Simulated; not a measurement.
# CH4OZn: molecular dynamics

Aim: follow the molecule's vibrations and see whether its bonds hold. The start is relaxed first. Runs: 150 steps of 0.25 fs at constant energy, with velocities drawn for 500 K; 150 steps of 0.25 fs at constant energy, with velocities drawn for 300 K.

Program: an electronic-structure code. Level of theory: RKS B3LYP-D4/def2-SVP. These are calculated values, not measurements.

## 1. Starting point

Bond lengths: Zn1–C2 1.980 Å, C2–H3 1.110 Å, C2–H4 1.110 Å, C2–H5 1.110 Å, Zn1–O6 1.790 Å, O6–H7 1.010 Å. Angles: Zn1–C2–H3 109.5°, Zn1–C2–H4 109.5°, Zn1–C2–H5 109.5°, H3–C2–H4 109.4°, H3–C2–H5 109.4°, H4–C2–H5 109.4°, C2–Zn1–O6 180.0°, Zn1–O6–H7 109.5°.

Coordinates:

```xyz
7

Zn    0.0000    0.0000    0.0000
C     0.0000    0.0000    1.9800
H    -0.9996   -0.3092    2.3505
H     0.7676   -0.7111    2.3505
H     0.2320    1.0203    2.3505
O     0.0000    0.0000   -1.7900
H     0.2547   -0.9174   -2.1271
```

## 2. Preparing the start

File input.yaml:

```yaml
crystal:
  periodic: [false, false, false]
  atoms:
    - { symbol: Zn, position_ang: [0.0, 0.0, 0.0] }
    - { symbol: C, position_ang: [0.0, 0.0, 1.98] }
    - { symbol: H, position_ang: [-0.9996, -0.3092, 2.3505] }
    - { symbol: H, position_ang: [0.7676, -0.7111, 2.3505] }
    - { symbol: H, position_ang: [0.232, 1.0203, 2.3505] }
    - { symbol: O, position_ang: [0.0, 0.0, -1.79] }
    - { symbol: H, position_ang: [0.2547, -0.9174, -2.1271] }
basis:
  gaussian: { orbitals: def2-SVP }
hamiltonian:
  xc: b3lyp
  dispersion: d4
relax:
  f_tol: 0.02
  max_steps: 40
output:
  orbitals: {}
```

Run with:

```console
dft run input.yaml --threads 1 --pin off --max-ram 2048MiB --backend cpu --events-out ev --progress --plain --runs-dir out
```

Standard output (excerpt; [...] marks lines left out):

```text
Warning: RAYON_NUM_THREADS=1 ignored (pool sized by the plan → 1); use --threads N
[...]
Functional definition: B3LYP
[...]
836 factors; integrals over basis functions are off by at most 4.8e-4 eV
[...]
mean field -51561.28707511 eV, -1894.8423505148 hartree, gradient 1.4e-5 eV, S^2 0.000000; 0 other end points of the search recorded, 0 dependent functions left out
[...]
reference -51561.28730744 eV, -1894.8423590525 hartree; 24, 24 occupied and 55, 55 virtual orbitals, 836 factors
relax step   1: F+E_penalty+E_count = -51561.41658077 eV  Δ(F+E_penalty+E_count) = +0.000e0 eV  max|allowed force component| = 1.724e0 eV/Å  Δτ_max = 0.0000 Å  (26 SCF iters, accepted)
[...]
relax step   6: F+E_penalty+E_count = -51561.48828078 eV  Δ(F+E_penalty+E_count) = -1.048e-3 eV  max|allowed force component| = 3.964e-2 eV/Å  Δτ_max = 0.0392 Å  (30 SCF iters, accepted)
[...]
relax step   7: F+E_penalty+E_count = -51561.48837026 eV  Δ(F+E_penalty+E_count) = -8.948e-5 eV  max|allowed force component| = 1.080e-3 eV/Å  Δτ_max = 0.0075 Å  (23 SCF iters, accepted)
836 factors; integrals over basis functions are off by at most 4.7e-4 eV
[...]
mean field -51561.35822713 eV, -1894.8449653032 hartree, gradient 1.9e-5 eV, S^2 0.000000; 1 other end points of the search recorded, 0 dependent functions left out
[...]
reference -51561.35845702 eV, -1894.8449737513 hartree; 24, 24 occupied and 55, 55 virtual orbitals, 836 factors
Total energy: -51561.48860015 eV, -1894.8497564232 hartree
Atom 0 at     0.021523    -0.085038     0.030419 Å, force    -0.000182     0.000319    -0.000496 eV/Å
Atom 1 at    -0.000141    -0.004206     1.965109 Å, force     0.000081    -0.000565     0.000206 eV/Å
Atom 2 at    -0.987913    -0.288728     2.361329 Å, force     0.000378     0.000149     0.000155 eV/Å
Atom 3 at     0.750820    -0.684723     2.397280 Å, force    -0.000284     0.000303     0.000443 eV/Å
Atom 4 at     0.226484     1.016753     2.312204 Å, force    -0.000132     0.000032    -0.000119 eV/Å
Atom 5 at     0.004178    -0.024279    -1.752747 Å, force     0.000304    -0.000262     0.000891 eV/Å
Atom 6 at     0.239748    -0.847179    -2.199192 Å, force    -0.000164     0.000022    -0.001080 eV/Å
Dipole moment:     0.080027    -0.277484     0.231032 e Å
```

It took 25 s on 1 thread of Arm Neoverse V1, shared host; peak memory 0.15 GiB.

The steps of the relaxation:

```csv
step,energy from step 1 (eV),largest force component (eV/Å)
1,0.0000,1.7245
2,-0.0582,0.5985
3,-0.0686,0.1624
4,-0.0694,0.2884
5,-0.0707,0.0718
6,-0.0717,0.0396
7,-0.0718,0.0011
```

Step 1 is the start.

After: Bond lengths: Zn1–C2 1.936 Å, C2–H3 1.102 Å, C2–H4 1.102 Å, C2–H5 1.102 Å, Zn1–O6 1.784 Å, O6–H7 0.965 Å. Angles: Zn1–C2–H3 111.0°, Zn1–C2–H4 111.0°, Zn1–C2–H5 110.6°, H3–C2–H4 108.1°, H3–C2–H5 108.1°, H4–C2–H5 108.0°, C2–Zn1–O6 175.5°, Zn1–O6–H7 115.5°.

## 3. Run 1

150 steps of 0.25 fs at constant energy, with velocities drawn for 500 K, from the relaxed start. H is given a mass of 2.014 u.

File input.yaml:

```yaml
crystal:
  periodic: [false, false, false]
  atoms:
    - { symbol: Zn, position_ang: [0.021523, -0.085038, 0.030419] }
    - { symbol: C, position_ang: [-0.000141, -0.004206, 1.965109] }
    - { symbol: H, position_ang: [-0.987913, -0.288728, 2.361329] }
    - { symbol: H, position_ang: [0.75082, -0.684723, 2.39728] }
    - { symbol: H, position_ang: [0.226484, 1.016753, 2.312204] }
    - { symbol: O, position_ang: [0.004178, -0.024279, -1.752747] }
    - { symbol: H, position_ang: [0.239748, -0.847179, -2.199192] }
basis:
  gaussian: { orbitals: def2-SVP }
hamiltonian:
  xc: b3lyp
  dispersion: d4
md:
  timestep: 0.25
  n_steps: 150
  ensemble: nve
  temperature: 500.0
  initial_velocities: maxwell_boltzmann
  seed: 830281
  masses: [{ species: H, mass: 2.014 }]
```

Run with:

```console
dft run input.yaml --threads 1 --pin off --max-ram 2048MiB --backend cpu --events-out ev --progress --plain --runs-dir out
```

Standard output (excerpt; [...] marks lines left out):

```text
Warning: RAYON_NUM_THREADS=1 ignored (pool sized by the plan → 1); use --threads N
[...]
[... 1 set-up line as earlier in the session ...]
[...]
837 factors; integrals over basis functions are off by at most 3.3e-4 eV
[...]
mean field -51561.35822808 eV, -1894.8449653381 hartree, gradient 1.4e-5 eV, S^2 0.000000; 0 other end points of the search recorded, 0 dependent functions left out
[...]
reference -51561.35845796 eV, -1894.8449737862 hartree; 24, 24 occupied and 55, 55 virtual orbitals, 837 factors
md step     0: t =     0.00 fs  T =   500.0 K  F+E_penalty+E_count = -51561.48837121 eV  E_kin = 0.323150 eV  conserved = -51561.16522122 eV  (27 SCF iters)
[...]
md step    19: t =     4.75 fs  T =   334.8 K  F+E_penalty+E_count = -51561.38148531 eV  E_kin = 0.216366 eV  conserved = -51561.16511966 eV  (23 SCF iters)
[...]
md step    38: t =     9.50 fs  T =   244.8 K  F+E_penalty+E_count = -51561.32330266 eV  E_kin = 0.158226 eV  conserved = -51561.16507663 eV  (23 SCF iters)
[...]
md step    57: t =    14.25 fs  T =   386.2 K  F+E_penalty+E_count = -51561.41474376 eV  E_kin = 0.249598 eV  conserved = -51561.16514594 eV  (23 SCF iters)
[...]
md step    74: t =    18.50 fs  T =   366.8 K  F+E_penalty+E_count = -51561.40219786 eV  E_kin = 0.237050 eV  conserved = -51561.16514797 eV  (23 SCF iters)
md step    75: t =    18.75 fs  T =   356.4 K  F+E_penalty+E_count = -51561.39545049 eV  E_kin = 0.230313 eV  conserved = -51561.16513755 eV  (23 SCF iters)
```

## 4. The output, continued: dynamics from the start

Output, continued (excerpt; [...] marks lines left out):

```text
md step    76: t =    19.00 fs  T =   345.7 K  F+E_penalty+E_count = -51561.38855439 eV  E_kin = 0.223427 eV  conserved = -51561.16512708 eV  (23 SCF iters)
[...]
md step    94: t =    23.50 fs  T =   248.3 K  F+E_penalty+E_count = -51561.32562160 eV  E_kin = 0.160471 eV  conserved = -51561.16515101 eV  (25 SCF iters)
[...]
md step   112: t =    28.00 fs  T =   256.9 K  F+E_penalty+E_count = -51561.33116167 eV  E_kin = 0.166054 eV  conserved = -51561.16510780 eV  (23 SCF iters)
[...]
md step   130: t =    32.50 fs  T =   333.7 K  F+E_penalty+E_count = -51561.38083547 eV  E_kin = 0.215701 eV  conserved = -51561.16513487 eV  (23 SCF iters)
[...]
md step   148: t =    37.00 fs  T =   237.1 K  F+E_penalty+E_count = -51561.31837538 eV  E_kin = 0.153240 eV  conserved = -51561.16513581 eV  (25 SCF iters)
[...]
md step   149: t =    37.25 fs  T =   228.2 K  F+E_penalty+E_count = -51561.31259095 eV  E_kin = 0.147463 eV  conserved = -51561.16512813 eV  (24 SCF iters)
[...]
md step   150: t =    37.50 fs  T =   219.3 K  F+E_penalty+E_count = -51561.30683039 eV  E_kin = 0.141710 eV  conserved = -51561.16512007 eV  (28 SCF iters)
Total energy: -51561.30705853 eV, -1894.8430848918 hartree
Atom 0 at    -0.071375    -0.151958     0.034854 Å, force     0.490948     0.284396    -0.665000 eV/Å
Atom 1 at     0.113160     0.064989     1.956369 Å, force     0.254656     0.520039     0.468094 eV/Å
Atom 2 at    -0.794884    -0.150934     2.572785 Å, force     0.718049    -0.332639    -0.215288 eV/Å
Atom 3 at     1.076855    -0.387461     2.319175 Å, force    -0.942306    -0.278882    -0.051831 eV/Å
Atom 4 at     0.315648     1.142785     2.134167 Å, force    -0.210381     0.008389    -0.261592 eV/Å
Atom 5 at     0.228603     0.101581    -1.743242 Å, force    -0.226094     0.577308     1.239346 eV/Å
Atom 6 at     0.188734    -0.648331    -2.321873 Å, force    -0.084872    -0.778610    -0.513728 eV/Å
Dipole moment:    -0.143114    -0.330329     0.189686 e Å
```

It took 7.5 min on 1 thread of Arm Neoverse V1, shared host; peak memory 0.15 GiB.

## 5. What the atoms did

One step in 11; energies are changes from step 0:

```csv
time (fs),T (K),potential energy change (meV/atom),total energy change (meV/atom)
0.0,500,0.0,0.00
2.8,402,9.0,0.02
5.5,316,17.0,0.01
8.2,250,23.1,0.02
11.0,277,20.6,0.02
13.8,373,11.7,0.01
16.5,416,7.7,0.01
19.2,335,15.2,0.01
22.0,264,21.8,0.02
24.8,225,25.4,0.01
27.5,235,24.5,0.02
30.2,341,14.6,0.00
33.0,326,16.1,0.01
35.8,277,20.6,0.01
37.5,219,25.9,0.01
```

time (fs), T (K) and a bar:
```
      0.0        500 ##############################
      1.8        451 #########################
      3.2        381 ##################
      5.0        329 ############
      6.5        290 #########
      8.2        250 ####
      9.8        247 ####
     11.5        295 #########
     13.0        350 ###############
     14.8        397 ####################
     16.2        416 #####################
     18.0        386 ##################
     19.5        325 ############
     21.2        273 #######
     22.8        257 #####
     24.5        230 ##
     26.0        207 
     27.8        246 ####
     29.2        314 ###########
     31.0        347 ##############
     32.5        334 #############
     34.2        307 ##########
     35.8        277 #######
     37.5        219 #
```

## 6. Positions and forces

Extended XYZ, with forces in eV/Å:

```xyz
7
time_fs=4.8 T=335 dE=0.1069
Zn    0.009   -0.096    0.030    0.050    0.190    0.061
C     0.007   -0.004    1.936    0.629    1.230    1.114
H    -0.982   -0.224    2.377    0.275   -0.418    0.050
H     0.846   -0.588    2.374   -0.595   -0.420   -0.075
H     0.265    1.020    2.355   -0.348   -0.508   -0.763
O     0.035   -0.002   -1.736   -0.132    0.446   -0.017
H     0.233   -0.827   -2.171    0.121   -0.519   -0.372
7
time_fs=9.5 T=245 dE=0.1651
Zn   -0.004   -0.107    0.029    0.076    0.279    0.264
C     0.024    0.015    1.925    0.174    0.030    0.677
H    -0.950   -0.202    2.397    0.241   -0.551    0.062
H     0.884   -0.535    2.344   -0.446   -0.737    0.051
H     0.273    0.990    2.328   -0.027    1.084   -0.317
O     0.065    0.024   -1.722    0.175   -1.071   -1.109
H     0.235   -0.840   -2.170   -0.194    0.966    0.371
7
time_fs=14.0 T=380 dE=0.0777
Zn   -0.016   -0.116    0.030    0.079    0.316    0.248
C     0.043    0.036    1.927    0.016    0.026    0.415
H    -0.897   -0.233    2.423   -0.051   -0.288    0.087
H     0.877   -0.554    2.321   -0.009   -0.447    0.155
H     0.274    1.048    2.266   -0.006    0.549   -0.182
O     0.095    0.039   -1.720   -0.183    0.808   -0.007
H     0.225   -0.791   -2.151    0.154   -0.965   -0.716
7
time_fs=18.8 T=356 dE=0.0929
Zn   -0.029   -0.125    0.031    0.098    0.262    0.195
C     0.064    0.059    1.936    0.084    0.288    0.515
H    -0.844   -0.292    2.457   -0.063    0.316   -0.081
H     0.866   -0.613    2.309    0.070    0.476   -0.016
H     0.272    1.152    2.182   -0.132   -1.194   -0.046
O     0.124    0.061   -1.720    0.010   -0.738   -0.726
H     0.222   -0.797   -2.182   -0.067    0.591    0.157
7
time_fs=23.5 T=248 dE=0.1627
Zn   -0.041   -0.133    0.033    0.161    0.241    0.013
C     0.086    0.084    1.953   -0.487   -1.422   -0.251
H    -0.798   -0.319    2.484   -0.155    0.650   -0.129
H     0.864   -0.627    2.298    0.391    0.771   -0.005
H     0.261    1.155    2.098    0.202   -0.071    0.564
O     0.153    0.075   -1.728   -0.090   -0.404   -0.203
H     0.216   -0.765   -2.209   -0.022    0.234    0.012
7
time_fs=28.0 T=257 dE=0.1572
Zn   -0.051   -0.140    0.035    0.260    0.242   -0.259
C     0.099    0.087    1.966   -0.560   -1.208   -0.983
H    -0.773   -0.286    2.500   -0.504    0.324    0.190
H     0.902   -0.572    2.289    0.718    0.229    0.221
H     0.268    1.146    2.068    0.268    0.601    0.608
O     0.180    0.085   -1.738   -0.195    0.574    0.769
H     0.208   -0.719   -2.240    0.013   -0.763   -0.547
7
time_fs=32.8 T=330 dE=0.1100
Zn   -0.062   -0.146    0.035    0.372    0.238   -0.485
C     0.105    0.072    1.964    0.217    0.640   -0.294
H    -0.790   -0.218    2.532    0.115   -0.019    0.091
H     1.004   -0.483    2.299   -0.302    0.105    0.094
H     0.298    1.176    2.095   -0.157   -0.792    0.093
O     0.206    0.099   -1.741   -0.218   -1.124   -0.214
H     0.200   -0.716   -2.305   -0.026    0.952    0.715
7
time_fs=37.5 T=219 dE=0.1815
Zn   -0.071   -0.152    0.035    0.491    0.284   -0.665
C     0.113    0.065    1.956    0.255    0.520    0.468
H    -0.795   -0.151    2.573    0.718   -0.333   -0.215
H     1.077   -0.388    2.319   -0.942   -0.279   -0.052
H     0.316    1.143    2.134   -0.210    0.008   -0.262
O     0.229    0.102   -1.743   -0.226    0.577    1.239
H     0.189   -0.648   -2.322   -0.085   -0.779   -0.514
```

On run 1: The temperature starts at 500 K and averages 281 K in the second half, where it ranges from 207 to 356 K. About half is expected from a start at a minimum: kinetic energy passes into potential energy until both shares match. The total energy strays from its start by at most 0.02 meV/atom, under 0.1 % of the mean kinetic energy, so a step of 0.25 fs is short enough over this time. No bond forms or breaks.

(Part 1 of 2 ends here.)
